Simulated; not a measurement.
# Mg2CdS: a trial structure relaxed, part 2 of 4

Aim: relax a trial structure of Mg2CdS and see where it ends.

DFT PBE, scalar-relativistic, plane waves, PAW.

### Step 3. Coarse relaxation

input.yaml: that of step 2 with these lines changed.

```diff
@@ -23 +23,6 @@
   eigenvalues: true
+relax:
+  adjacent_minimum: "off"
+  f_tol: 0.04
+  max_steps: 70
+  cell: { stress_tol: 0.4 }
```

On the command line:

```console
$ dft run input.yaml --threads 1 --pin off --max-ram 2560MiB --backend cpu --events-out ev --progress --plain --runs-dir out
```

Log:

```text
Warning: RAYON_NUM_THREADS=1 ignored (pool sized by the plan → 1); use --threads N
Engine: dft, aarch64-unknown-linux-gnu
Pseudopotentials: kind: paw
Pseudopotential: Mg, paw, valence charge 10, recommended cutoff 420 eV (normal), Mg.paw
Pseudopotential: Cd, paw, valence charge 20, recommended cutoff 420 eV (normal), Cd.paw
Pseudopotential: S, paw, valence charge 6, recommended cutoff 420 eV (normal), S.paw
Functional definition: PBE
  parameter kappa = 0.804
  parameter beta = 0.06672455060314922
  exchange = pbe_x(kappa = kappa, mu = beta*pi^2/3)
  correlation = pbe_c(beta = beta)
Crystal: 4 atoms, lattice volume = 96.771 Å³
Basis set: ecut = 420 eV, 1883 PW (Γ), exchange–correlation on 60×60×96 points (8 copies of the dense FFT grid, shifted against one another)
Bands: 28, of which v1, the nominal top of the filled ones, is band 23 counted from 1 (22 counted from 0)
Symmetry: 24 space group operations
Space group: P6/mmm (ITA 191), of the structure as read, at distance tolerance 4.6e-5 Å
k-points: 21 of 144
Non-local potential: Mg, projectors of the file, l = 0: 3, l = 1: 2, l = 2: 1
Non-local potential: Cd, projectors of the file, l = 0: 3, l = 1: 2, l = 2: 2, l = 3: 1
Non-local potential: S, projectors of the file, l = 0: 2, l = 1: 2, l = 2: 2
PAW form: soft (Blöchl's): semilocal exchange-correlation on the pseudo side does not see the compensation charge
PAW one-centre angular grid: Mg, 110 points (default); XC on 64 Gauss nodes
PAW one-centre angular grid: Cd, 590 points (default); XC on 64 Gauss nodes
PAW one-centre angular grid: S, 110 points (default); XC on 64 Gauss nodes
Initial density: superposition of atomic densities (neutral atoms: chi_scale 0, normalization atom), corrected by the library's trained network
Initial wavefunctions: pseudopotential atomic-orbital guess
Functional: x = pbe(κ = 0.804, μ = 0.2195149727645171), c = pbe(β = 0.06672455060314922)
SCF iter   1: F=—  HF=-12978.211154 eV  |F-HF|=—  |Δ(HF+E_count)|=         —  Δρ=1.08e-2  dr2=1.68e-1  ethr=1.77e-3  ⟨swp⟩=7.0  Hψ=2823  notcnv=0
preconditioner: auto → LDOS  [metal: Δε(μ)=0.102 eV  Ē_g=10.841 eV  σ=0.100 eV  W_gap=0.45  n_scr=22 (ndim 8)  ℏωp=17.7 eV  f_vac=0.054  D(μ)=0.81/eV (n_scr^D=2)  β→1.0]
SCF iter   2: F=—  HF=-12978.192360 eV  |F-HF|=—  |Δ(HF+E_count)|=   1.88e-2  Δρ=5.58e-3  dr2=2.11e-2  ethr=3.65e-4  ⟨swp⟩=2.8  Hψ=1102  notcnv=0  defer=13
SCF iter   3: F=—  HF=-12978.189665 eV  |F-HF|=—  |Δ(HF+E_count)|=   2.70e-3  Δρ=4.00e-3  dr2=1.13e-2  ethr=4.59e-5  ⟨swp⟩=2.0  Hψ=1128  notcnv=0  defer=13
SCF iter   4: F=—  HF=-12978.185706 eV  |F-HF|=—  |Δ(HF+E_count)|=   3.96e-3  Δρ=6.11e-4  dr2=2.53e-4  ethr=2.45e-5  ⟨swp⟩=2.0  Hψ=963  notcnv=0  defer=13
SCF iter   5: F=—  HF=-12978.185692 eV  |F-HF|=—  |Δ(HF+E_count)|=   1.42e-5  Δρ=9.44e-5  dr2=7.00e-6  ethr=5.50e-7  ⟨swp⟩=2.0  Hψ=1028  notcnv=0  defer=13
SCF iter   6: F=—  HF=-12978.185630 eV  |F-HF|=—  |Δ(HF+E_count)|=   6.20e-5  Δρ=1.90e-5  dr2=2.03e-7  ethr=1.52e-8  ⟨swp⟩=2.0  Hψ=1030  notcnv=0  defer=13
SCF iter   7: F=-12978.185630 eV  HF=-12978.185630 eV  |F-HF|=3.33e-9  |Δ(HF+E_count)|=   7.41e-8  Δρ=2.64e-6  dr2=3.59e-9  ethr=2.17e-10  ⟨swp⟩=9.5  Hψ=3054  notcnv=0
SCF 1 converged in 7 iterations: F = -12978.185630 eV  dr2 = 3.59e-9
relax step   1: F+E_penalty+E_count = -12978.18562992 eV  Δ(F+E_penalty+E_count) = +0.000e0 eV  max|allowed force component| = 2.658e1 eV/Å  Δτ_max = 0.0000 Å  P = +88.582 GPa  Ω = 96.771 Å³  (7 SCF iters, dr2 threshold 1.00e-7 eV, accepted)
Crystal: 4 atoms, lattice volume = 101.294 Å³
Basis set: ecut = 420 eV, 1979 PW (Γ), exchange–correlation on 60×60×96 points (8 copies of the dense FFT grid, shifted against one another)
Initial density: handed on by an earlier stage of this run
Initial wavefunctions: those handed on with the density
iter 1 solved again at ethr=5.05e-4 eV; its pass at ethr=3.10e-3 eV (dr2=2.32e-1 eV) is discarded
SCF iter   1: F=—  HF=-12987.954420 eV  |F-HF|=—  |Δ(HF+E_count)|=         —  Δρ=1.42e-2  dr2=2.33e-1  ethr=5.05e-4  ⟨swp⟩=1.0  Hψ=3286  notcnv=0
preconditioner: auto → LDOS  [insulator: Δε(μ)=0.319 eV  Ē_g=10.637 eV  σ=0.100 eV  W_gap=0.75  n_scr=22 (ndim 8)  ℏωp=17.3 eV  f_vac=0.065  D(μ)=0.61/eV (n_scr^D=2)  ε∞_Penn≈3.6  β→1.0]
SCF iter   2: F=—  HF=-12987.924277 eV  |F-HF|=—  |Δ(HF+E_count)|=   3.01e-2  Δρ=6.61e-3  dr2=5.53e-2  ethr=5.05e-4  ⟨swp⟩=2.8  Hψ=969  notcnv=0
SCF iter   3: F=—  HF=-12987.905617 eV  |F-HF|=—  |Δ(HF+E_count)|=   1.87e-2  Δρ=6.93e-4  dr2=4.31e-4  ethr=1.20e-4  ⟨swp⟩=2.0  Hψ=1047  notcnv=0  defer=10
SCF iter   4: F=—  HF=-12987.905708 eV  |F-HF|=—  |Δ(HF+E_count)|=   9.07e-5  Δρ=1.22e-4  dr2=1.13e-5  ethr=9.37e-7  ⟨swp⟩=2.0  Hψ=816  notcnv=0  defer=10
SCF iter   5: F=—  HF=-12987.905650 eV  |F-HF|=—  |Δ(HF+E_count)|=   5.83e-5  Δρ=8.71e-5  dr2=5.71e-6  ethr=2.46e-8  ⟨swp⟩=2.0  Hψ=1060  notcnv=0  defer=10
SCF iter   6: F=-12987.905648 eV  HF=-12987.905648 eV  |F-HF|=1.23e-7  |Δ(HF+E_count)|=   1.93e-6  Δρ=1.55e-5  dr2=1.83e-7  ethr=8.70e-10  ⟨swp⟩=6.8  Hψ=3071  notcnv=0
SCF 2 converged in 6 iterations: F = -12987.905648 eV  dr2 = 1.83e-7
relax step   2: F+E_penalty+E_count = -12987.90564771 eV  Δ(F+E_penalty+E_count) = -9.720e0 eV  max|allowed force component| = 9.494e0 eV/Å  Δτ_max = 0.0836 Å  P = +60.557 GPa  Ω = 101.294 Å³  energy of the carried Pulay correction = -1.079e-3 eV  (6 SCF iters, dr2 threshold 4.00e-7 eV, accepted)
Crystal: 4 atoms, lattice volume = 105.774 Å³
Basis set: ecut = 420 eV, 2065 PW (Γ), exchange–correlation on 60×60×96 points (8 copies of the dense FFT grid, shifted against one another)
iter 1 solved again at ethr=2.02e-4 eV; its pass at ethr=3.10e-3 eV (dr2=9.29e-2 eV) is discarded
SCF iter   1: F=—  HF=-12993.062131 eV  |F-HF|=—  |Δ(HF+E_count)|=         —  Δρ=7.96e-3  dr2=9.11e-2  ethr=2.02e-4  ⟨swp⟩=1.0  Hψ=3110  notcnv=0
preconditioner: auto → LDOS  [metal: Δε(μ)=0.071 eV  Ē_g=10.388 eV  σ=0.100 eV  W_gap=0.37  n_scr=22 (ndim 8)  ℏωp=16.9 eV  f_vac=0.048  D(μ)=1.13/eV (n_scr^D=2)  β→1.0]
SCF iter   2: F=—  HF=-12993.041051 eV  |F-HF|=—  |Δ(HF+E_count)|=   2.11e-2  Δρ=3.94e-3  dr2=2.44e-2  ethr=1.98e-4  ⟨swp⟩=2.3  Hψ=930  notcnv=0
SCF iter   3: F=—  HF=-12993.033370 eV  |F-HF|=—  |Δ(HF+E_count)|=   7.68e-3  Δρ=2.78e-4  dr2=9.81e-5  ethr=5.29e-5  ⟨swp⟩=2.0  Hψ=949  notcnv=0
SCF iter   4: F=—  HF=-12993.033485 eV  |F-HF|=—  |Δ(HF+E_count)|=   1.15e-4  Δρ=4.78e-5  dr2=3.60e-6  ethr=2.13e-7  ⟨swp⟩=2.0  Hψ=844  notcnv=0
SCF iter   5: F=-12993.033487 eV  HF=-12993.033487 eV  |F-HF|=3.98e-9  |Δ(HF+E_count)|=   1.15e-6  Δρ=1.19e-5  dr2=2.16e-7  ethr=8.70e-10  ⟨swp⟩=8.8  Hψ=2850  notcnv=0
SCF 3 converged in 5 iterations: F = -12993.033487 eV  dr2 = 2.16e-7
relax step   3: F+E_penalty+E_count = -12993.03348665 eV  Δ(F+E_penalty+E_count) = -5.128e0 eV  max|allowed force component| = 4.055e0 eV/Å  Δτ_max = 0.0233 Å  P = +43.063 GPa  Ω = 105.774 Å³  energy of the carried Pulay correction = -2.099e-3 eV  (5 SCF iters, dr2 threshold 4.00e-7 eV, accepted)
[... from here on, the SCF cycles and remarks between the steps are left out ...]
relax step   4: F+E_penalty+E_count = -12996.49631823 eV  Δ(F+E_penalty+E_count) = -3.463e0 eV  max|allowed force component| = 1.229e0 eV/Å  Δτ_max = 0.0111 Å  P = +30.518 GPa  Ω = 110.067 Å³  energy of the carried Pulay correction = -3.036e-3 eV  (6 SCF iters, dr2 threshold 4.00e-7 eV, accepted)
relax step   5: F+E_penalty+E_count = -12998.89768036 eV  Δ(F+E_penalty+E_count) = -2.401e0 eV  max|allowed force component| = 7.478e-2 eV/Å  Δτ_max = 0.0018 Å  P = +21.452 GPa  Ω = 114.206 Å³  energy of the carried Pulay correction = -3.904e-3 eV  (7 SCF iters, dr2 threshold 4.00e-7 eV, accepted)
relax step   6: F+E_penalty+E_count = -13000.55378222 eV  Δ(F+E_penalty+E_count) = -1.656e0 eV  max|allowed force component| = 2.971e-1 eV/Å  Δτ_max = 0.0103 Å  P = +14.424 GPa  Ω = 118.270 Å³  energy of the carried Pulay correction = -4.724e-3 eV  (7 SCF iters, dr2 threshold 4.00e-7 eV, accepted)
relax step   7: F+E_penalty+E_count = -13001.63483184 eV  Δ(F+E_penalty+E_count) = -1.081e0 eV  max|allowed force component| = 2.734e-1 eV/Å  Δτ_max = 0.0160 Å  P = +8.506 GPa  Ω = 122.170 Å³  energy of the carried Pulay correction = -5.482e-3 eV  (6 SCF iters, dr2 threshold 4.00e-7 eV, accepted)
relax step   8: F+E_penalty+E_count = -13002.23770728 eV  Δ(F+E_penalty+E_count) = -6.029e-1 eV  max|allowed force component| = 1.365e-1 eV/Å  Δτ_max = 0.0182 Å  P = +3.477 GPa  Ω = 124.953 Å³  energy of the carried Pulay correction = -6.007e-3 eV  (8 SCF iters, dr2 threshold 4.00e-7 eV, accepted)
relax step   9: F+E_penalty+E_count = -13002.50665853 eV  Δ(F+E_penalty+E_count) = -2.690e-1 eV  max|allowed force component| = 1.458e-1 eV/Å  Δτ_max = 0.0166 Å  P = +0.090 GPa  Ω = 116.478 Å³  energy of the carried Pulay correction = -4.366e-3 eV  (8 SCF iters, dr2 threshold 4.00e-7 eV, accepted)
relax step  10: F+E_penalty+E_count = -13002.56264122 eV  Δ(F+E_penalty+E_count) = -5.598e-2 eV  max|allowed force component| = 2.962e-1 eV/Å  Δτ_max = 0.0013 Å  P = -0.035 GPa  Ω = 105.497 Å³  energy of the carried Pulay correction = -2.038e-3 eV  (12 SCF iters, dr2 threshold 4.00e-7 eV, accepted)
relax step  11: F+E_penalty+E_count = -13002.56666716 eV  Δ(F+E_penalty+E_count) = -4.026e-3 eV  max|allowed force component| = 1.695e-1 eV/Å  Δτ_max = 0.0060 Å  P = -0.011 GPa  Ω = 105.132 Å³  energy of the carried Pulay correction = -1.956e-3 eV  (6 SCF iters, dr2 threshold 4.00e-7 eV, accepted)
relax step  12: F+E_penalty+E_count = -13002.56869063 eV  Δ(F+E_penalty+E_count) = -2.023e-3 eV  max|allowed force component| = 2.021e-3 eV/Å  Δτ_max = 0.0081 Å  P = +0.002 GPa  Ω = 104.689 Å³  energy of the carried Pulay correction = -1.856e-3 eV  (6 SCF iters, dr2 threshold 4.00e-7 eV, accepted)
relax step  13: F+E_penalty+E_count = -13003.08938745 eV  Δ(F+E_penalty+E_count) = -5.207e-1 eV  max|allowed force component| = 1.154e-2 eV/Å  Δτ_max = 0.0000 Å  P = +5.184 GPa  Ω = 104.689 Å³  stress off target by 1.43e1 GPa  SCF on the basis re-selected at this cell (its energy is not comparable with the rows above)  (8 SCF iters)
relax step  14: F+E_penalty+E_count = -13003.32502651 eV  Δ(F+E_penalty+E_count) = -2.356e-1 eV  max|allowed force component| = 1.470e-1 eV/Å  Δτ_max = 0.0128 Å  P = +1.818 GPa  Ω = 111.638 Å³  energy of the carried Pulay correction = -8.297e-4 eV  (7 SCF iters, dr2 threshold 4.00e-7 eV, accepted)
relax step  15: F+E_penalty+E_count = -13003.40405898 eV  Δ(F+E_penalty+E_count) = -7.903e-2 eV  max|allowed force component| = 4.056e-3 eV/Å  Δτ_max = 0.0292 Å  P = -0.028 GPa  Ω = 114.391 Å³  energy of the carried Pulay correction = -1.229e-3 eV  (7 SCF iters, dr2 threshold 4.00e-7 eV, accepted)
relax step  16: F+E_penalty+E_count = -13003.44741933 eV  Δ(F+E_penalty+E_count) = -4.336e-2 eV  max|allowed force component| = 6.361e-2 eV/Å  Δτ_max = 0.0035 Å  P = -0.023 GPa  Ω = 108.337 Å³  energy of the carried Pulay correction = -4.153e-4 eV  (9 SCF iters, dr2 threshold 4.00e-7 eV, accepted)
relax step  17: F+E_penalty+E_count = -13003.51429336 eV  Δ(F+E_penalty+E_count) = -6.687e-2 eV  max|allowed force component| = 1.868e-2 eV/Å  Δτ_max = 0.0088 Å  P = +0.587 GPa  Ω = 100.614 Å³  energy of the carried Pulay correction = +3.685e-4 eV  (10 SCF iters, dr2 threshold 4.00e-7 eV, accepted)
relax step  18: F+E_penalty+E_count = -13003.59574742 eV  Δ(F+E_penalty+E_count) = -8.145e-2 eV  max|allowed force component| = 7.810e-2 eV/Å  Δτ_max = 0.0104 Å  P = +1.790 GPa  Ω = 91.452 Å³  energy of the carried Pulay correction = +9.933e-4 eV  (10 SCF iters, dr2 threshold 4.00e-7 eV, accepted)
relax step  19: F+E_penalty+E_count = -13003.61967703 eV  Δ(F+E_penalty+E_count) = -2.393e-2 eV  max|allowed force component| = 1.088e-1 eV/Å  Δτ_max = 0.0141 Å  P = +1.768 GPa  Ω = 90.005 Å³  energy of the carried Pulay correction = +1.063e-3 eV  (8 SCF iters, dr2 threshold 4.00e-7 eV, accepted)
relax step  20: F+E_penalty+E_count = -13003.63366341 eV  Δ(F+E_penalty+E_count) = -1.399e-2 eV  max|allowed force component| = 4.192e-2 eV/Å  Δτ_max = 0.0079 Å  P = -0.953 GPa  Ω = 97.182 Å³  energy of the carried Pulay correction = +6.280e-4 eV  (8 SCF iters, dr2 threshold 4.00e-7 eV, accepted)
relax step  21: F+E_penalty+E_count = -13003.64215490 eV  Δ(F+E_penalty+E_count) = -8.491e-3 eV  max|allowed force component| = 5.928e-3 eV/Å  Δτ_max = 0.0059 Å  P = +0.074 GPa  Ω = 94.055 Å³  energy of the carried Pulay correction = +8.382e-4 eV  (8 SCF iters, dr2 threshold 4.00e-7 eV, accepted)
relax step  22: F+E_penalty+E_count = -13003.64845696 eV  Δ(F+E_penalty+E_count) = -6.302e-3 eV  max|allowed force component| = 6.002e-3 eV/Å  Δτ_max = 0.0000 Å  P = +0.228 GPa  Ω = 94.055 Å³  stress off target by 5.02e-1 GPa  SCF on the basis re-selected at this cell (its energy is not comparable with the rows above)  (6 SCF iters)
relax step  23: F+E_penalty+E_count = -13003.64907978 eV  Δ(F+E_penalty+E_count) = -6.228e-4 eV  max|allowed force component| = 3.986e-3 eV/Å  Δτ_max = 0.0019 Å  P = +0.027 GPa  Ω = 94.531 Å³  energy of the carried Pulay correction = -5.177e-5 eV  (6 SCF iters, dr2 threshold 4.00e-7 eV, accepted)
iter 1 solved again at ethr=7.07e-8 eV; its pass at ethr=3.10e-3 eV (dr2=3.25e-5 eV) is discarded
SCF iter   1: F=—  HF=-13003.649060 eV  |F-HF|=—  |Δ(HF+E_count)|=         —  Δρ=1.44e-5  dr2=1.55e-8  ethr=7.07e-8  ⟨swp⟩=3.1  Hψ=3927  notcnv=0
preconditioner: auto → Resta (q_TF=auto, 2.420 Å⁻¹)  ε∞=4.6  [insulator: Δε(μ)=0.121 eV  Ē_g=9.378 eV  σ=0.100 eV  W_gap=0.57  n_scr=26 (ndim 8)  ℏωp=17.9 eV  f_vac=0.000  D(μ)=1.66/eV (n_scr^D=6)  ε∞_Penn≈4.6]
SCF iter   2: F=—  HF=-13003.649127 eV  |F-HF|=—  |Δ(HF+E_count)|=   6.73e-5  Δρ=7.11e-6  dr2=3.85e-9  ethr=3.36e-11  ⟨swp⟩=3.0  Hψ=1322  notcnv=0
iter 3 did not close the SCF: its close was put off for the readings that it lacked (scf_convergence_deferred on its scf_iter line)
SCF iter   3: F=-13003.649127 eV  HF=-13003.649127 eV  |F-HF|=5.09e-8  |Δ(HF+E_count)|=   2.69e-7  Δρ=2.90e-6  dr2=7.73e-10  ethr=8.37e-12  ⟨swp⟩=2.0  Hψ=707  notcnv=0
iter 4 did not close the SCF: its close was put off for the readings that it lacked (scf_convergence_deferred on its scf_iter line)
SCF iter   4: F=-13003.649127 eV  HF=-13003.649127 eV  |F-HF|=2.44e-10  |Δ(HF+E_count)|=   5.07e-8  Δρ=2.69e-7  dr2=2.18e-11  ethr=1.68e-12  ⟨swp⟩=2.0  Hψ=784  notcnv=0
iter 5 did not close the SCF: its close was put off for the readings that it lacked (scf_convergence_deferred on its scf_iter line)
SCF iter   5: F=-13003.649127 eV  HF=-13003.649127 eV  |F-HF|=7.28e-12  |Δ(HF+E_count)|=  2.47e-10  Δρ=6.21e-8  dr2=2.92e-12  ethr=1.00e-12  ⟨swp⟩=1.0  Hψ=588  notcnv=0
iter 6 did not close the SCF: its close was put off for the readings that it lacked (scf_convergence_deferred on its scf_iter line)
SCF iter   6: F=-13003.649127 eV  HF=-13003.649127 eV  |F-HF|=1.82e-12  |Δ(HF+E_count)|=    0.00e0  Δρ=2.66e-8  dr2=3.90e-13  ethr=1.00e-12  ⟨swp⟩=1.0  Hψ=588  notcnv=0
SCF iter   7: F=-13003.649127 eV  HF=-13003.649127 eV  |F-HF|=3.64e-12  |Δ(HF+E_count)|=    0.00e0  Δρ=8.19e-9  dr2=2.50e-14  ethr=1.00e-12  ⟨swp⟩=1.0  Hψ=1260  notcnv=0
SCF 24 converged in 7 iterations: F = -13003.649127 eV  dr2 = 2.50e-14
relax step  24: F+E_penalty+E_count = -13003.64912727 eV  Δ(F+E_penalty+E_count) = -4.749e-5 eV  max|allowed force component| = 3.995e-3 eV/Å  Δτ_max = 0.0000 Å  P = +0.027 GPa  Ω = 94.531 Å³  stress off target by 5.81e-2 GPa  SCF on the basis re-selected at this cell (its energy is not comparable with the rows above)  (7 SCF iters)
basis re-selected at this cell: Δ(F+E_penalty+E_count) = -4.749e-5 eV, ΔP = -0.000 GPa vs the last step (what re-selecting the basis moved, of the pressure what is left beyond the Pulay correction that the steps carried, after the strain that the cell walked since its last selection, with what the two solves' SCF thresholds leave and, on support functions, any second-order correction that the steps lacked; it is no measure of the basis error at this ecutwfc). This SCF's stress stands 5.81e-2 GPa from its target on what of the cell is left free (relax.cell.stress_tol is 4.00e-1 GPa) and its largest allowed force component is 4.00e-3 eV/Å (relax.f_tol is 4.00e-2 eV/Å): within both
SCF converged after 7 iterations
Free energy (F): -13003.649127 eV
Harris-Foulkes:  -13003.649127 eV  (|F-HF|=3.64e-12)
Internal energy: -13003.640823 eV  (E = F + TS)
E sigma→0 (E₀):  -13003.644975 eV
Entropy (-TS):   -0.008304 eV (-2.076 meV/atom)
Fermi energy:    6.866563 eV
--- Per-component energies (eV) ---
  E_band       = -1225.841439
  E_kinetic    = 759.043278
  E_local      = -8156.232374  (includes V_loc(G=0)·N_el)
  E_nonlocal   = 252.736434
  E_hartree    = 3450.044488
  E_xc         = -329.321648
  E_vxc        = -380.558722  (∫ρ·V_xc dr)
  E_paw        = -5267.872530  (= ΣΔE_a)
  E_vpaw       = -600.919035  (= ΣTr[D̂ρ^β])
  E_aug_tail   = 0.000011  (compensation charges beyond the density's cutoff)
  E_ewald      = -3712.038482
  E_smearing   = -0.008304  (= −TS)
  E_closure    = 0.000000  (closes the sum)
  Σ components = -13003.649127   (vs F -13003.649127, Δ=0.00e0)
--- Forces (eV/Å), atoms counted from 1 ---
  atom   1  Mg     0.00000000     0.00000000     0.00399503
  atom   2  Mg     0.00000000     0.00000000    -0.00399503
  atom   3  Cd    -0.00000000     0.00000000     0.00000000
  atom   4  S     -0.00000000     0.00000000     0.00000000
  max |Σ_I F_I| component: 5.78e-19 eV/Å
--- Stress (GPa, compression-positive) ---
        0.011230       0.000000       0.000000
        0.000000       0.011230       0.000000
        0.000000       0.000000       0.058057
  P = ⅓ Tr σ = 0.0268 GPa (0.268 kbar)
--- Band table (eV; the first three rows and the last of 21) ---
  k-point 0: bands = ["-95.9568", "-69.0185", "-69.0185", "-57.0172", "-56.9898", "-56.9898", "-35.7692", "-35.7692", "-35.7692", "-35.7692", "-35.7530", "-35.7529", "-6.5229", "-2.3687", "-1.9933", "-1.9933", "-1.5357", "-1.5357", "0.1888", "0.8104", "3.6496", "3.6986", "8.2777", "8.2794", "8.2794", "10.3331", "15.3966", "15.5468"]
  k-point 1: bands = ["-95.9568", "-69.0185", "-69.0185", "-57.0172", "-56.9898", "-56.9898", "-35.7692", "-35.7692", "-35.7692", "-35.7692", "-35.7530", "-35.7529", "-6.5229", "-2.3688", "-1.9933", "-1.9933", "-1.5357", "-1.5357", "0.0963", "1.0483", "2.7708", "4.7073", "7.5446", "8.2794", "8.2794", "11.1900", "14.4286", "15.6330"]
  k-point 2: bands = ["-95.9568", "-69.0185", "-69.0185", "-57.0172", "-56.9898", "-56.9898", "-35.7692", "-35.7692", "-35.7692", "-35.7692", "-35.7530", "-35.7529", "-6.5228", "-2.3689", "-1.9933", "-1.9933", "-1.5356", "-1.5356", "0.0307", "1.3429", "2.2845", "5.4363", "6.7775", "8.2794", "8.2794", "12.3213", "13.2526", "15.6413"]
  k-point 20: bands = ["-95.9547", "-69.0155", "-69.0155", "-57.0141", "-57.0095", "-57.0095", "-35.7906", "-35.7906", "-35.7906", "-35.7906", "-35.7488", "-35.7487", "-4.4166", "-1.9178", "-1.9178", "-1.8181", "-1.8181", "-1.7029", "3.6288", "3.6288", "4.1874", "7.3172", "7.6521", "7.6521", "8.8784", "8.8784", "9.2019", "9.4120"]
--- Relaxed structure (21 steps of the walk, 21 accepted, 3 SCFs on fresh bases) ---
  F+E_penalty+E_count = -13003.64912727 eV   max|allowed force component| = 3.995e-3 eV/Å   (the final SCF, on the basis selected at the relaxed cell)
  cell:  # Å, volume = 94.5310 Å³
    - [3.1229116970158395, 1.18918403900113e-33, 0.0]
    - [-1.5614558485079197, 2.704520863391289, 0.0]
    - [0.0, 0.0, 11.192423259753703]
  atoms:
    - { symbol: Mg, position: [3.8330309567965313e-36, -1.6117241645480783e-35, 0.7805869683304968] }
    - { symbol: Mg, position: [8.557818788487864e-36, 3.5929786545969224e-35, 0.21941303166950302] }
    - { symbol: Cd, position: [-5.6566863217876924e-36, -3.427203865285213e-36, 0.49999999999999994] }
    - { symbol: S, position: [-6.734163423496701e-36, -1.6385341035203228e-35, -1.08236524426976e-18] }
```

Wall time 87 s (1 thread of Arm Neoverse V1, shared host); peak memory 0.38 GiB.

Step by step:

```
step  energy from step 1 (eV/cell)  largest force component (eV/Å)  pressure (GPa)  volume (Å³)
   1                        0.0000                         26.5766           88.58        96.77
   2                       -9.7200                          9.4939           60.56       101.29
   3                      -14.8479                          4.0549           43.06       105.77
   4                      -18.3107                          1.2290           30.52       110.07
   5                      -20.7121                          0.0748           21.45       114.21
   6                      -22.3682                          0.2971           14.42       118.27
   7                      -23.4492                          0.2734            8.51       122.17
   8                      -24.0521                          0.1365            3.48       124.95
   9                      -24.3210                          0.1458            0.09       116.48
  10                      -24.3770                          0.2962           -0.03       105.50
  11                      -24.3810                          0.1695           -0.01       105.13
  12                      -24.3831                          0.0020            0.00       104.69
  13                      -24.9038                          0.0115            5.18       104.69
  14                      -25.1394                          0.1470            1.82       111.64
  15                      -25.2184                          0.0041           -0.03       114.39
  16                      -25.2618                          0.0636           -0.02       108.34
  17                      -25.3287                          0.0187            0.59       100.61
  18                      -25.4101                          0.0781            1.79        91.45
  19                      -25.4340                          0.1088            1.77        90.01
  20                      -25.4480                          0.0419           -0.95        97.18
  21                      -25.4565                          0.0059            0.07        94.06
  22                      -25.4628                          0.0060            0.23        94.06
  23                      -25.4634                          0.0040            0.03        94.53
  24                      -25.4635                          0.0040            0.03        94.53
```

Step 1 is the start. Steps 13, 22, 24 each repeat the geometry before them on a plane-wave basis chosen anew, so the energy can jump there without any move.

|  | before | after | change |
| --- | --- | --- | --- |
| a (Å) | 4.050 | 3.123 | -22.9 % |
| b (Å) | 4.050 | 3.123 | -22.9 % |
| c (Å) | 6.812 | 11.192 | +64.3 % |
| volume (Å³/atom) | 24.19 | 23.63 | -2.3 % |
| shortest distance (Å) | 1.509 | 2.456 | +62.7 % |
| space group (0.01 Å) | P6/mmm | P6/mmm | same |

Forces and stress were held to the start's 24 operations: a distortion of lower symmetry was not tested.

[end of part 2 of 4]
